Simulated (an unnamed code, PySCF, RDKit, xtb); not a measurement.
**ZrH2I2O2: which of the isomers drawn lies lowest?**

Which of a sample of isomers of ZrH2I2O2 is the most stable in the gas at 298.15 K, and what are its properties? The sample is small against all isomers, and the most stable one of this formula need not be in it. One structure proposed beforehand is put among the starts (marked given), to see whether the search confirms or beats it.

Plan: many cheap relaxations first (GFN2-xTB), then density-functional screening, relaxation at PBE0-D4/def2-SVP, vibrations (at GFN2-xTB) and a final energy. The numbers are computed, not measured.

1 further run of the same task is left out (set aside as unsound or not needed).

## Step 1: Possible bonding patterns

Isomers were drawn by moving bonds and hydrogen atoms under normal valences; this is a sample, not all of them. O–O, O–halogen and N–halogen bonds and N–N–N chains are not drawn. That gives 1 candidate.

| label | SMILES | spin |
| --- | --- | --- |
| c111 | [OH][Zr]([OH])([I])[I] | singlet |

Candidates are built by distance geometry, with a force field where one applies, in up to four conformers (letters a to d). 6 more come from a given structure, shaken or with two atoms exchanged.

## Step 2: Cheap relaxation of all starts

All 10 starts are relaxed the same way. One of them, c111c (drawn by moving bonds, embedded by distance geometry), in full:

start.xyz reads:

```xyz
7
c111c
I      2.943520    -0.929557     2.053847
I     -2.368607    -0.274706     2.712231
O      0.167007     2.393375     0.460814
O      1.479260     2.753256     3.779079
Zr     0.491572     1.180797     2.383989
H      0.862154     3.086278     0.523912
H      2.029147     2.247370     4.339397
```

Started as:

```bash
xtb start.xyz --gfn 2 --opt
```

Standard output (excerpt; [...] marks lines left out):

```text
* xtb version 6.7.1
[...]
          :  # basis functions                  40          :
[...]
          :  # electrons                        32          :
[...]
          :  Hamiltonian                  GFN2-xTB          :
[...]
          :  net charge                          0          :
          :  unpaired electrons                  0          :
[...]
   *** convergence criteria satisfied after 14 iterations ***
[...]
   *** GEOMETRY OPTIMIZATION CONVERGED AFTER 52 ITERATIONS ***
[...]
   *** convergence criteria satisfied after 3 iterations ***
[...]
         ::                     SUMMARY                     ::
         :::::::::::::::::::::::::::::::::::::::::::::::::::::
         :: total energy             -18.621289483089 Eh    ::
         :: gradient norm              0.000475086459 Eh/a0 ::
         :: HOMO-LUMO gap              3.214177742495 eV    ::
         ::.................................................::
         :: SCC energy               -18.711476382398 Eh    ::
         :: -> isotropic ES            0.104651282532 Eh    ::
         :: -> anisotropic ES         -0.020078027558 Eh    ::
         :: -> anisotropic XC         -0.033661726161 Eh    ::
         :: -> dispersion             -0.005600147163 Eh    ::
         :: repulsion energy           0.090186899309 Eh    ::
         :: add. restraining           0.000000000000 Eh    ::
         :: total charge              -0.000000000000 e     ::
         :::::::::::::::::::::::::::::::::::::::::::::::::::::
[...]
        16        2.0000           -0.4310181             -11.7286 (HOMO)
        17                         -0.3128992              -8.5144 (LUMO)
[...]
     #   Z          covCN         q      C6AA      α(0)
     1  53          0.805    -0.230   388.792    34.039
     2  53          0.805    -0.229   388.785    34.039
     3   8          1.508    -0.678    27.235     7.038
     4   8          1.508    -0.678    27.230     7.037
     5  40          3.008     1.204    99.208    23.967
     6   1          0.815     0.306     0.703     1.316
     7   1          0.815     0.305     0.704     1.317
[...]
     #   Z sym  total        # sym  WBO       # sym  WBO       # sym  WBO
 ---------------------------------------------------------------------------
     1  53      1.183 --     5      1.053
     2  53      1.183 --     5      1.053
     3   8      1.930 --     5      0.971     6      0.853
     4   8      1.930 --     5      0.971     7      0.853
     5  40      4.136 --     1      1.053     2      1.053     3      0.971
                             4      0.971
     6   1      0.907 --     3      0.853
     7   1      0.907 --     4      0.853
 ---------------------------------------------------------------------------
[...]
molecular dipole:
                 x           y           z       tot (Debye)
 q only:        0.263       1.112       0.011
   full:        0.974       4.207       0.073      10.978
molecular quadrupole (traceless):
[...]
          | TOTAL ENERGY              -18.621289483089 Eh   |
          | GRADIENT NORM               0.000475086459 Eh/α |
          | HOMO-LUMO GAP               3.214177742495 eV   |
           -------------------------------------------------
[...]
```

## Step 3: What the search left

10 of the 10 relaxations converged; 4 ended on a minimum already found. 6 distinct structures remain:

| label | start | SMILES after | spin | energy (kcal/mol) |
| --- | --- | --- | --- | --- |
| c111c | drawn | [OH][Zr]([OH])([I])[I] | singlet | 0.0 |
| c242 | altered | [I][ZrH]1([I])[O][OH]1 ‡ | singlet | 49.5 |
| c990 | altered | [O][ZrH]([OH])([I])[I] ‡ | triplet | 87.1 |
| c227 | altered | [O][ZrH]([OH])([I])[I] ‡ | triplet | 87.2 |
| c629 | altered | [OH][Zr]([OH])([I])[I] ‡ | triplet | 87.3 |
| c993 | altered | [OH][I][Zr]([OH])[I] ‡ | singlet | 135.6 |

‡ marks the bonded skeleton alone, with all bonds drawn single: no Lewis structure was assigned that passes a check against the bond lengths.

GFN2-xTB has no spin polarisation, so it can't rank spin states and is rough for open shells.

## Step 4: Single points on the low minima

A choice of the minima (the low ones first, few conformers of a pattern, up to a cap) and the lowest that fell apart get a single point at r2SCAN-D4/def2-SVP on the tight-binding geometry, and one at HF/STO-3G for comparison. The lowest singlets are also tried as triplets at the same geometry (label ending in t). The first, c111c:

input.yaml reads:

```yaml
crystal:
  periodic: [false, false, false]
  atoms:
    - {symbol: I, position_ang: [2.375801, -0.860855, 1.779538]}
    - {symbol: I, position_ang: [-1.654330, 0.044008, 2.794532]}
    - {symbol: O, position_ang: [0.572368, 2.275080, 0.750208]}
    - {symbol: O, position_ang: [1.330031, 2.040927, 3.925313]}
    - {symbol: Zr, position_ang: [0.761420, 1.337494, 2.322139]}
    - {symbol: H, position_ang: [0.559840, 2.971902, 0.091342]}
    - {symbol: H, position_ang: [1.658924, 2.648256, 4.590196]}
basis:
  gaussian:
    orbitals: def2-SVP
hamiltonian:
  xc: {name: r2SCAN}
  dispersion: d4
scf:
  lower_state_search: off
output: {orbitals: {seedname: orbitals}}
```

Started as:

```bash
dft run input.yaml --threads 2 --pin off --max-ram 5220MiB --events-out events.jsonl --progress --plain --runs-dir runs
```

Standard output (excerpt; [...] marks lines left out):

```text
Warning: RAYON_NUM_THREADS=2 ignored (pool sized by the plan → 2); use --threads N
Functional definition: r2SCAN
  name "r2SCAN"
[...]
1312 factors; their error is unknown
[...]
mean field -21617.87414602 eV, -794.4422217448 hartree, gradient 1.4e-6 eV, S^2 0.000000; 0 other end points of the search recorded, 0 dependent functions left out
reference -21617.87417162 eV, -794.4422226858 hartree; 40, 40 occupied and 81, 81 virtual orbitals, 1312 factors
Total energy: -21617.93249951 eV, -794.4443661960 hartree
Checks for a lower state left out: stability, starts, cluster_reference, orbital_swaps, neighbouring_geometries, increment
```

It took 3.9 s on 2 threads of Arm Neoverse V1, shared host.

Relative energies in kcal/mol, each column from its lowest structure that stays in one piece:

| label | SMILES | spin | GFN2-xTB | HF/STO-3G | r2SCAN-D4/def2-SVP |
| --- | --- | --- | --- | --- | --- |
| c111c | [OH][Zr]([OH])([I])[I] | singlet | 0.0 | 0.0 | 0.0 |
| c111ct | [OH][Zr]([OH])([I])[I] | triplet | – | – | 85.7 |
| c990 | [O][ZrH]([OH])([I])[I] ‡ | triplet | 87.1 | 141.2 | 119.3 |
| c227 | [O][ZrH]([OH])([I])[I] ‡ | triplet | 87.2 | – | 121.7 |
| c242 | [I][ZrH]1([I])[O][OH]1 ‡ | singlet | 49.5 | 106.8 | 133.5 |
| c242t | [I][ZrH]1([I])[O][OH]1 ‡ | triplet | – | – | 205.6 |

‡ marks the bonded skeleton alone, with all bonds drawn single: no Lewis structure was assigned that passes a check against the bond lengths.

## Step 5: Relaxing the best candidates

3 candidates are relaxed at PBE0-D4/def2-SVP (chosen among the lowest in one piece, with other spins of them). The first, c111c:

Edit input.yaml of step 4 so:

```diff
@@ -13,7 +13,8 @@
     orbitals: def2-SVP
+scf:
+  lower_state_search: "off"
 hamiltonian:
-  xc: {name: r2SCAN}
+  xc: {name: PBE0}
   dispersion: d4
-scf:
-  lower_state_search: off
-output: {orbitals: {seedname: orbitals}}
+relax:
+  f_tol: 0.006
```

Started as:

```bash
dft run input.yaml --threads 2 --pin off --max-ram 5220MiB --events-out events.jsonl --progress --plain --runs-dir runs
```

Standard output (excerpt; [...] marks lines left out):

```text
Warning: RAYON_NUM_THREADS=2 ignored (pool sized by the plan → 2); use --threads N
[...]
Functional definition: PBE0
  name "PBE0"
[...]
1483 factors; integrals over basis functions are off by at most 2.9e-4 eV
[...]
mean field -21608.82661276 eV, -794.1097310302 hartree, gradient 4.9e-6 eV, S^2 0.000000; 0 other end points of the search recorded, 0 dependent functions left out
[...]
reference -21608.82666682 eV, -794.1097330167 hartree; 40, 40 occupied and 81, 81 virtual orbitals, 1483 factors
relax step   1: F+E_penalty+E_count = -21609.04878350 eV  Δ(F+E_penalty+E_count) = +0.000e0 eV  max|allowed force component| = 3.537e0 eV/Å  Δτ_max = 0.0000 Å  (17 SCF iters, accepted)
[...]
relax step   5: F+E_penalty+E_count = -21609.32083807 eV  Δ(F+E_penalty+E_count) = +1.630e-2 eV  max|allowed force component| = 8.311e-1 eV/Å  Δτ_max = 0.0591 Å  (22 SCF iters, rejected (line search))
[...]
relax step   6: F+E_penalty+E_count = -21609.33956066 eV  Δ(F+E_penalty+E_count) = -2.424e-3 eV  max|allowed force component| = 5.048e-3 eV/Å  Δτ_max = 0.0075 Å  (23 SCF iters, accepted)
Total energy: -21609.33961489 eV, -794.1285835108 hartree
Atom 0 at     2.500700    -0.838745     1.745067 Å, force    -0.003141     0.001865     0.000754 eV/Å
Atom 1 at    -1.753952     0.122960     2.833816 Å, force     0.003506     0.000475    -0.000549 eV/Å
Atom 2 at     0.602302     2.309389     0.828040 Å, force    -0.001307    -0.005048    -0.000023 eV/Å
Atom 3 at     1.324533     2.089376     3.842262 Å, force    -0.001206    -0.003668    -0.001395 eV/Å
Atom 4 at     0.722398     1.155417     2.316632 Å, force     0.000609    -0.000402     0.000237 eV/Å
Atom 5 at     0.573319     2.968197     0.133723 Å, force     0.000113     0.004126    -0.003675 eV/Å
Atom 6 at     1.634754     2.650218     4.553728 Å, force     0.001425     0.002653     0.004650 eV/Å
Dipole moment:     0.198451     0.861061     0.013674 e Å
Checks for a lower state left out: stability, starts, cluster_reference, orbital_swaps, neighbouring_geometries, increment
```

Run time: 27 s. Hardware: 2 threads of Arm Neoverse V1, shared host.

Energy change by step (eV): 0.0000, -0.2664, -0.2808, -0.2884, -0.2721, -0.2908.

After the run. Bond lengths: I1–Zr5 2.732 Å, I2–Zr5 2.732 Å, O3–Zr5 1.887 Å, O4–Zr5 1.887 Å, O3–H6 0.958 Å, O4–H7 0.958 Å. Angles: I1–Zr5–I2 110.7°, I1–Zr5–O3 108.8°, I1–Zr5–O4 108.8°, I2–Zr5–O3 108.8°, I2–Zr5–O4 108.9°, O3–Zr5–O4 110.8°, Zr5–O3–H6 174.0°, Zr5–O4–H7 173.6°.

## Step 6: After refinement

| label | spin | r2SCAN-D4/def2-SVP (kcal/mol) | PBE0-D4/def2-SVP, relaxed (kcal/mol) | time |
| --- | --- | --- | --- | --- |
| c111c | singlet | 0.0 | 0.0 | 27 s |
| c111ct | triplet | 85.7 | 64.4 | 2.2 min |
| c990 | triplet | 119.3 | 116.7 | 5.8 min |

c111c: Bond lengths: I1–Zr5 2.732 Å, I2–Zr5 2.732 Å, O3–Zr5 1.887 Å, O4–Zr5 1.887 Å, O3–H6 0.958 Å, O4–H7 0.958 Å. Angles: I1–Zr5–I2 110.7°, I1–Zr5–O3 108.8°, I1–Zr5–O4 108.8°, I2–Zr5–O3 108.8°, I2–Zr5–O4 108.9°, O3–Zr5–O4 110.8°, Zr5–O3–H6 174.0°, Zr5–O4–H7 173.6°.

c111ct: Bond lengths: I1–Zr5 2.938 Å, I2–Zr5 2.938 Å, O3–Zr5 1.909 Å, O4–Zr5 1.909 Å, O3–H6 0.957 Å, O4–H7 0.957 Å. Angles: I1–Zr5–I2 66.3°, I1–Zr5–O3 114.8°, I1–Zr5–O4 114.8°, I2–Zr5–O3 114.8°, I2–Zr5–O4 114.8°, O3–Zr5–O4 119.9°, Zr5–O3–H6 176.1°, Zr5–O4–H7 176.0°.

c990: Bond lengths: I1–Zr5 2.899 Å, I2–Zr5 3.219 Å, O3–Zr5 1.908 Å, O4–Zr5 1.860 Å, O3–H6 0.958 Å, Zr5–H7 1.858 Å. Some angles: I1–Zr5–I2 64.5°, I1–Zr5–O3 114.8°, I1–Zr5–O4 108.0°, I2–Zr5–O3 157.0°, I2–Zr5–O4 53.1°, O3–Zr5–O4 110.1°, I1–Zr5–H7 111.4°, I2–Zr5–H7 94.5°, O3–Zr5–H7 106.2°, O4–Zr5–H7 105.9°.

## Step 7: Are they minima? Harmonic frequencies

The lowest few in one piece go on as finalists. In this search the thermal terms come from GFN2-xTB at its own nearest minimum. The first, c111c:

start.xyz reads:

```xyz
7
c111c
I      2.500700    -0.838745     1.745067
I     -1.753952     0.122960     2.833816
O      0.602302     2.309389     0.828040
O      1.324533     2.089376     3.842262
Zr     0.722398     1.155417     2.316632
H      0.573319     2.968197     0.133723
H      1.634754     2.650218     4.553728
```

Started as:

```bash
xtb start.xyz --gfn 2 --ohess tight
```

Standard output (excerpt; [...] marks lines left out):

```text
* xtb version 6.7.1
[...]
          :  # basis functions                  40          :
[...]
          :  # electrons                        32          :
[...]
          :  Hamiltonian                  GFN2-xTB          :
[...]
          :  net charge                          0          :
          :  unpaired electrons                  0          :
[...]
   *** convergence criteria satisfied after 14 iterations ***
[...]
   *** GEOMETRY OPTIMIZATION CONVERGED AFTER 14 ITERATIONS ***
[...]
   *** convergence criteria satisfied after 3 iterations ***
[...]
         ::                     SUMMARY                     ::
         :::::::::::::::::::::::::::::::::::::::::::::::::::::
         :: total energy             -18.621292458987 Eh    ::
         :: gradient norm              0.000090354390 Eh/a0 ::
         :: HOMO-LUMO gap              3.213674050007 eV    ::
         ::.................................................::
         :: SCC energy               -18.711475454715 Eh    ::
         :: -> isotropic ES            0.104640686920 Eh    ::
         :: -> anisotropic ES         -0.020040130072 Eh    ::
         :: -> anisotropic XC         -0.033608164019 Eh    ::
         :: -> dispersion             -0.005598633562 Eh    ::
         :: repulsion energy           0.090182995728 Eh    ::
         :: add. restraining           0.000000000000 Eh    ::
         :: total charge               0.000000000000 e     ::
         :::::::::::::::::::::::::::::::::::::::::::::::::::::
[...]
        16        2.0000           -0.4310402             -11.7292 (HOMO)
        17                         -0.3129400              -8.5155 (LUMO)
[...]
     #   Z          covCN         q      C6AA      α(0)
     1  53          0.806    -0.230   388.797    34.040
     2  53          0.806    -0.230   388.799    34.040
     3   8          1.508    -0.678    27.228     7.037
     4   8          1.508    -0.678    27.229     7.037
     5  40          3.008     1.204    99.208    23.967
     6   1          0.815     0.305     0.703     1.316
     7   1          0.815     0.305     0.703     1.316
[...]
          | TOTAL ENERGY              -18.621292458990 Eh   |
          | TOTAL ENTHALPY            -18.586538577710 Eh   |
          | TOTAL FREE ENERGY         -18.636078468944 Eh   |
          | GRADIENT NORM               0.000090345395 Eh/α |
[...]
```

## Step 8: Zero-point energy and free-energy terms

As xtb prints them, at 298.15 K, with its own treatment of low modes:

| label | SMILES | spin | lowest mode (cm⁻¹) | zero-point (kcal/mol) | G − E (kcal/mol) |
| --- | --- | --- | --- | --- | --- |
| c111c | [OH][Zr]([OH])([I])[I] | singlet | 46 | 15.1 | -9.3 |
| c111ct | [OH][Zr]([OH])([I])[I] ‡ | triplet | 46 | 14.7 | -9.9 |
| c990 | [O][ZrH]([OH])([I])[I] ‡ | triplet | 51 | 12.2 | -12.2 |

‡ marks the bonded skeleton alone, with all bonds drawn single: no Lewis structure was assigned that passes a check against the bond lengths.

## Step 9: Last filter: a higher level

Each finalist gets a single point at CCSD(T)/def2-SVP + MP2/def2-TZVPP - MP2/def2-SVP.

c111c, CCSD(T)/def2-SVP:

input.yaml reads:

```yaml
crystal:
  periodic: [false, false, false]
  atoms:
    - {symbol: I, position_ang: [2.500700, -0.838745, 1.745067]}
    - {symbol: I, position_ang: [-1.753952, 0.122960, 2.833816]}
    - {symbol: O, position_ang: [0.602302, 2.309389, 0.828040]}
    - {symbol: O, position_ang: [1.324533, 2.089376, 3.842262]}
    - {symbol: Zr, position_ang: [0.722398, 1.155417, 2.316632]}
    - {symbol: H, position_ang: [0.573319, 2.968197, 0.133723]}
    - {symbol: H, position_ang: [1.634754, 2.650218, 4.553728]}
basis:
  gaussian:
    orbitals: def2-SVP
correlation:
  method: ccsd_t
  frozen_orbitals: {H: 0, Zr: 0, O: 1, I: 4}
```

Started as:

```bash
dft run input.yaml --threads 2 --pin off --max-ram 5220MiB --events-out events.jsonl --progress --plain --runs-dir runs
```

Standard output (excerpt; [...] marks lines left out):

```text
Warning: RAYON_NUM_THREADS=2 ignored (pool sized by the plan → 2); use --threads N
Functional definition: HF
  name "HF"
[...]
1360 factors; integrals over basis functions are off by at most 6.1e-4 eV
[...]
mean field -21521.26859228 eV, -790.8920331265 hartree, gradient 2.7e-6 eV, S^2 0.000000; 0 other end points of the search recorded, 0 dependent functions left out
10 core orbitals not correlated: weight in the atoms' cores, before any rotation towards them, 1.000 or more for the frozen orbitals, at most 0.000 for the correlated occupied ones
reference -21521.26859228 eV, -790.8920331265 hartree; 30, 30 occupied and 81, 81 virtual orbitals, 1360 factors
second order -23.44873750 eV of doubles, -0.00000000 eV of singles
cycle   1  -22.95171577 eV  change    5.0e-1 eV  update   1.8e-1
[...]
cycle   9  -23.74392950 eV  change   -3.6e-5 eV  update   4.8e-5
perturbative correction -0.77462006 eV, -0.0284667621 hartree
Total energy: -21545.78714184 eV, -791.7930732034 hartree
```

It took 61 s on 2 threads of Arm Neoverse V1, shared host; peak memory 0.95 GiB.

## Step 10: c111c at MP2/def2-TZVPP

Edit input.yaml of step 9 so:

```diff
@@ -12,5 +12,8 @@
   gaussian:
-    orbitals: def2-SVP
+    orbitals: def2-TZVPP
+total_charge: 0
+magnetization:
+  spin_polarized: false
 correlation:
-  method: ccsd_t
+  method: mp2
   frozen_orbitals: {H: 0, Zr: 0, O: 1, I: 4}
```

Started as:

```bash
dft run input.yaml --threads 2 --pin off --max-ram 5220MiB --events-out events.jsonl --progress --plain --runs-dir runs
```

Standard output:

```text
Warning: RAYON_NUM_THREADS=2 ignored (pool sized by the plan → 2); use --threads N
[... 2 set-up lines as earlier in the session ...]
  exchange = exact_x
  correlation = 0
1900 factors; integrals over basis functions are off by at most 8.6e-4 eV
mean field evaluation 1: about -21520.9954 eV, gradient 5.9e1 eV
mean field evaluation 2: about -21521.1046 eV, gradient 5.9e1 eV
mean field evaluation 4: about -21527.2470 eV, gradient 4.2e0 eV
mean field evaluation 8: about -21527.3138 eV, gradient 5.1e-1 eV
mean field -21527.31471113 eV, -791.1142238959 hartree, gradient 2.4e-6 eV, S^2 0.000000; 0 other end points of the search recorded, 0 dependent functions left out
10 core orbitals not correlated: weight in the atoms' cores, before any rotation towards them, 1.000 or more for the frozen orbitals, at most 0.000 for the correlated occupied ones
reference -21527.31471113 eV, -791.1142238959 hartree; 30, 30 occupied and 206, 206 virtual orbitals, 1900 factors
second order -49.67030230 eV of doubles, -0.00000000 eV of singles
Total energy: -21576.98501343 eV, -792.9395738376 hartree
```

It took 12 s on 2 threads of Arm Neoverse V1, shared host; peak memory 0.75 GiB.

## Step 11: c111ct at CCSD(T)/def2-SVP

input.yaml reads:

```yaml
crystal:
  periodic: [false, false, false]
  atoms:
    - {symbol: I, position_ang: [1.766765, -1.243303, 1.889921]}
    - {symbol: I, position_ang: [-1.271079, -0.555627, 2.670636]}
    - {symbol: O, position_ang: [0.630829, 2.545929, 0.736699]}
    - {symbol: O, position_ang: [1.401997, 2.311853, 3.940199]}
    - {symbol: Zr, position_ang: [0.801169, 1.497171, 2.322164]}
    - {symbol: H, position_ang: [0.566104, 3.122750, -0.023618]}
    - {symbol: H, position_ang: [1.708268, 2.778039, 4.717268]}
basis:
  gaussian: {orbitals: def2-SVP}
magnetization: {spin_polarized: true, initial_magnetization: 2}
correlation: {method: ccsd_t, frozen_orbitals: {H: 0, Zr: 0, O: 1, I: 4}}
scf: {omitted_lower_state_checks: [cluster_reference]}
```

Started as:

```bash
dft run input.yaml --threads 2 --pin off --max-ram 5220MiB --events-out events.jsonl --progress --plain --runs-dir runs
```

Standard output (excerpt; [...] marks lines left out):

```text
Warning: RAYON_NUM_THREADS=2 ignored (pool sized by the plan → 2); use --threads N
[... 2 set-up lines as earlier in the session ...]
[...]
1362 factors; integrals over basis functions are off by at most 6.0e-4 eV
[...]
mean field -21518.76945619 eV, -790.8001915692 hartree, gradient 1.6e-6 eV, S^2 2.018917; 8 other end points of the search recorded, 0 dependent functions left out
10 core orbitals not correlated: weight in the atoms' cores, before any rotation towards them, 1.000 or more for the frozen orbitals, at most 0.000 for the correlated occupied ones
reference -21518.76945619 eV, -790.8001915692 hartree; 31, 29 occupied and 80, 82 virtual orbitals, 1362 factors
second order -22.69897506 eV of doubles, -0.00000000 eV of singles
cycle   1  -22.55640490 eV  change    1.4e-1 eV  update   1.5e-1
[...]
cycle  13  -23.29581849 eV  change    1.2e-5 eV  update   1.8e-5
perturbative correction -0.67854176 eV, -0.0249359499 hartree
Total energy: -21542.74381644 eV, -791.6812330580 hartree
Checks for a lower state left out: cluster_reference
```

Run time: 5.7 min. Hardware: 2 threads of Arm Neoverse V1, shared host; peak memory 2.5 GiB.

(Part 1 of 2 ends here.)
